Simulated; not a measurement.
# Si2P3: from a guess to a relaxed structure, part 2 of 2

Aim: relax a trial structure of Si2P3 and see where it ends.

DFT PBE, scalar-relativistic, plane waves, PAW. Earlier steps stand in the parts before.

## 4. Relaxation on the finer mesh

The end of the coarse run is made exact in the group found at a tolerance of 0.06 Å and reduced to its primitive cell.

input.yaml

```yaml
crystal:
  lattice:
    - [4.4924605762, 0.0, 0.0]
    - [0.0, 4.4924605762, 0.0]
    - [0.0, 0.0, 4.4924605762]
  atoms:
    - { symbol: Si, position: [0.5, 0.5, 0.5] }
    - { symbol: Si, position: [0.0, 0.0, 0.0] }
    - { symbol: P, position: [0.0, 0.5, 0.5] }
    - { symbol: P, position: [0.5, 0.0, 0.5] }
    - { symbol: P, position: [0.5, 0.5, 0.0] }
basis:
  ecutwfc: 420
kpoints:
  mp_grid: { grid: [8, 8, 8] }
hamiltonian:
  xc: pbe
scf:
  occupations: { method: gaussian, width: 0.1 }
output:
  forces: true
  stress: true
  eigenvalues: true
  write_density: true
  write_potential: true
  elf: true
  volumetric_format: npy
relax:
  adjacent_minimum: "off"
  f_tol: 0.01
  max_steps: 80
  cell: { stress_tol: 0.05 }
```

Started as:

```
dft run input.yaml --threads 1 --pin off --max-ram 2048MiB --backend cpu --events-out ev --progress --plain --runs-dir out
```

Output, cut to the lines that bear on the results:

```text
Warning: RAYON_NUM_THREADS=1 ignored (pool sized by the plan → 1); use --threads N
[...]
Pseudopotentials: kind: paw
Pseudopotential: Si, paw, valence charge 4, recommended cutoff 420 eV (normal), Si.paw
Pseudopotential: P, paw, valence charge 5, recommended cutoff 420 eV (normal), P.paw
Functional definition: PBE
[...]
Crystal: 5 atoms, lattice volume = 90.668 Å³
Basis set: ecut = 420 eV, 1791 PW (Γ), exchange–correlation on 64×64×64 points (8 copies of the dense FFT grid, shifted against one another)
Bands: 17, of which v1, the nominal top of the filled ones, is band 12 counted from 1 (11 counted from 0)
Symmetry: 48 space group operations
Space group: Pm-3m (ITA 221), of the structure as read, at distance tolerance 4.5e-5 Å
k-points: 35 of 512
[...]
SCF iter   1: F=—  HF=-3534.333345 eV  |F-HF|=—  |Δ(HF+E_count)|=         —  Δρ=1.90e-3  dr2=3.58e-3  ethr=1.77e-3  ⟨swp⟩=8.2  Hψ=4221  notcnv=0
[...]
        0.000000       0.000000      -0.019868
  P = ⅓ Tr σ = -0.0199 GPa (-0.199 kbar)
--- Band table (eV; the first three rows and the last of 35) ---
  k-point 0: bands = ["-6.8430", "-1.3086", "-1.3086", "0.9034", "1.0758", "1.0758", "1.0758", "6.6884", "6.6884", "6.6884", "6.7922", "7.5943", "7.5943", "7.5943", "11.0031", "11.0031", "11.0031"]
[...]
--- Relaxed structure (2 steps of the walk, 2 accepted, 1 SCFs on fresh bases) ---
  F+E_penalty+E_count = -3534.33289633 eV   max|allowed force component| = 8.480e-31 eV/Å   (the final SCF, on the basis selected at the relaxed cell)
  cell:  # Å, volume = 90.6299 Å³
    - [4.491835425284941, -2.625270716836442e-36, 0.0]
    - [-2.625270716836442e-36, 4.491835425284941, 0.0]
    - [0.0, 0.0, 4.491835425284941]
  atoms:
    - { symbol: Si, position: [0.5, 0.5, 0.5] }
    - { symbol: Si, position: [4.130729067115809e-37, -3.1835221906614663e-38, -3.837670586002863e-38] }
    - { symbol: P, position: [-1.4513372397974456e-37, 0.5, 0.5] }
    - { symbol: P, position: [0.5, 6.54148395341401e-39, 0.5] }
    - { symbol: P, position: [0.5, 0.5, 1.3955165767283142e-38] }
```

Run time: 14 s. Hardware: 1 thread of Arm Neoverse V1, shared host; peak memory 0.35 GiB.

The steps of the relaxation:

| step | E - E(step 1) (eV/cell) | largest force component (eV/Å) | pressure (GPa) | volume (Å³) |
| --- | --- | --- | --- | --- |
| 1 | 0.0000 | 0.0000 | -0.05 | 90.67 |
| 2 | 0.0000 | 0.0000 | -0.02 | 90.63 |
| 3 | 0.0000 | 0.0000 | -0.02 | 90.63 |

Step 1 is the start. Step 3 repeats the geometry before it on a plane-wave basis chosen anew for that cell, so its energy need not be comparable with the rows above.

|  | before | after | change |
| --- | --- | --- | --- |
| a (Å) | 4.492 | 4.492 | 0.0 % |
| b (Å) | 4.492 | 4.492 | 0.0 % |
| c (Å) | 4.492 | 4.492 | 0.0 % |
| volume (Å³/atom) | 18.13 | 18.13 | 0.0 % |
| shortest distance (Å) | 2.246 | 2.246 | 0.0 % |
| space group (0.01 Å) | Pm-3m | Pm-3m | same |

The run keeps the 48 symmetry operations of the start, so it could not have lowered the symmetry.

Density in a lattice plane of the grid's cell (edges 4.49 and 4.49 Å, at 0.500 of the third edge), which holds Si and P.

Ten even steps from '0' (0.05 e/Å³) to '9' (0.83 e/Å³):
```
000001246753235764210000
000001246777677764210000
000001135789998753110000
111111123578987532111111
222211123456765432111222
554332223456665432223345
777654333445554433345677
567876544433233444567876
126998665421112456689962
015998765420002456789951
126998665421112456689962
567876544433233444567876
777654333445554433345677
554332223456665432223345
222211123456765432111222
111111123578987532111111
000001135789998753110000
000001246777677764210000
000001246753235764210000
000001256631013665210000
```
Columns run along the first of these edges and rows up along the second, over one cell in 24 and 20 even steps from the bottom left corner. Atoms in the plane (fractional): Si at (0.50, 0.50), P at (1.00, 0.50), P at (0.50, 0.00).

ELF in the same plane.

Ten even steps from '0' (0.00) to '9' (0.88):
```
001135788620002688753110
111124688865456888642111
222122468999999986422122
554322346899999864322345
776543235789998753234567
888765445678987654456788
888887655566666555678888
246899876533333567899864
003899987422322478999830
002799997523432579999720
003899987422322478999830
246899876533333567899864
888887655566666555678888
888765445678987654456788
776543235789998753234567
554322346899999864322345
222122468999999986422122
111124688865456888642111
001135788620002688753110
001135788510001588753110
```
Columns run along the first of these edges and rows up along the second, over one cell in 24 and 20 even steps from the bottom left corner. Atoms in the plane (fractional): Si at (0.50, 0.50), P at (1.00, 0.50), P at (0.50, 0.00).

Both are smooth fields of the valence electrons: close to the nuclei they are not physical.

Maxima of ELF outside the ion cores: 0.88 on the P–Si line, 0.8 Å from P; 0.82 in the shell around Si, 0.8 Å from Si; 0.81 in the shell around P, 0.8 Å from P.

## 5. Changing settings: ecutwfc 550 eV, basis.precision f64, eigensolver.kind davidson, spin_polarized true

Edit input.yaml of step 4 so:

```diff
@@ -12,3 +12,4 @@
 basis:
-  ecutwfc: 420
+  ecutwfc: "550 eV"
+  precision: f64
 kpoints:
@@ -19,10 +20,7 @@
   occupations: { method: gaussian, width: 0.1 }
+  eigensolver: { kind: davidson }
 output:
   forces: true
+  eigenvalues: true
   stress: true
-  eigenvalues: true
-  write_density: true
-  write_potential: true
-  elf: true
-  volumetric_format: npy
 relax:
@@ -32 +30,3 @@
   cell: { stress_tol: 0.05 }
+magnetization:
+  spin_polarized: true
```

Started as:

```
dft run input.yaml --threads 1 --pin off --max-ram 2048MiB --backend cpu --events-out ev --progress --plain --runs-dir out
```

Output, cut to the lines that bear on the results:

```text
Warning: RAYON_NUM_THREADS=1 ignored (pool sized by the plan → 1); use --threads N
[...]
[... 4 set-up lines as earlier in the session ...]
[...]
Crystal: 5 atoms, lattice volume = 90.668 Å³
Basis set: ecut = 550 eV, 2601 PW (Γ), exchange–correlation on 72×72×72 points (8 copies of the dense FFT grid, shifted against one another)
Bands: 17, of which v1, the nominal top of the filled ones, is band 12 counted from 1 (11 counted from 0)
[... 2 set-up lines as earlier in the session ...]
k-points: 35 of 512
[...]
  P = ⅓ Tr σ = -0.0200 GPa (-0.200 kbar)
--- Band table (eV; the first three rows and the last of 70) ---
  k-point 0 ↑: bands = ["-6.8431", "-1.3087", "-1.3087", "0.9035", "1.0758", "1.0758", "1.0758", "6.6885", "6.6885", "6.6885", "6.7922", "7.5943", "7.5943", "7.5943", "11.0030", "11.0030", "11.0030"]
[...]
--- Relaxed structure (2 steps of the walk, 2 accepted, 1 SCFs on fresh bases) ---
  F+E_penalty+E_count = -3534.33430808 eV   max|allowed force component| = 9.959e-31 eV/Å   (the final SCF, on the basis selected at the relaxed cell)
  cell:  # Å, volume = 90.6294 Å³
    - [4.491826627021866, 1.6049416203226965e-35, 1.6049416203226965e-35]
    - [1.6049416203226965e-35, 4.491826627021866, 0.0]
    - [0.0, 0.0, 4.491826627021866]
  atoms:
    - { symbol: Si, position: [0.5, 0.5, 0.5] }
    - { symbol: Si, position: [4.465653045530605e-38, -3.462625506007129e-38, -3.8376705860028637e-38] }
    - { symbol: P, position: [-1.7862612182122392e-37, 0.5, 0.5] }
    - { symbol: P, position: [0.5, 3.75045079995771e-39, 0.5] }
    - { symbol: P, position: [0.5, 0.5, 1.3955165767283422e-38] }
```

Wall time 25 s (1 thread of Arm Neoverse V1, shared host); peak memory 0.4 GiB.

| run | ending | energy change | pressure (GPa) | gap (eV) | force (eV/Å) | cycles | time |
| --- | --- | --- | --- | --- | --- | --- | --- |
| step 4 | converged | 0 | 0.0 | 0.00 | 0.00 | - | 14 s |
| variant | converged | -0.3 meV/atom | 0.0 | 0.00 | 0.00 | - | 25 s |


## 6. What came out

The summary covers parts 1 to 2. Changes of volume or cell count from the first structure of part 1.

| quantity | value |
| --- | --- |
| symmetry at the end (tolerance 0.05 Å) | space group Pm-3m (No. 221) |
| conventional cell | a = 4.492 Å, b = 4.492 Å, c = 4.492 Å, α = 90.00°, β = 90.00°, γ = 90.00° |
| volume | 18.13 Å³/atom |
| energy over the elements, black P | +0.86 eV/atom |
| gap on the mesh | none (metal) |

In words: The space group Pm-3m (No. 221) is kept, and the volume per atom shrinks by 14.9 % from the first guess. With a positive formation energy it can't be a ground state. No finished test with a distortion of lower symmetry is shown, so the end may be a saddle point.
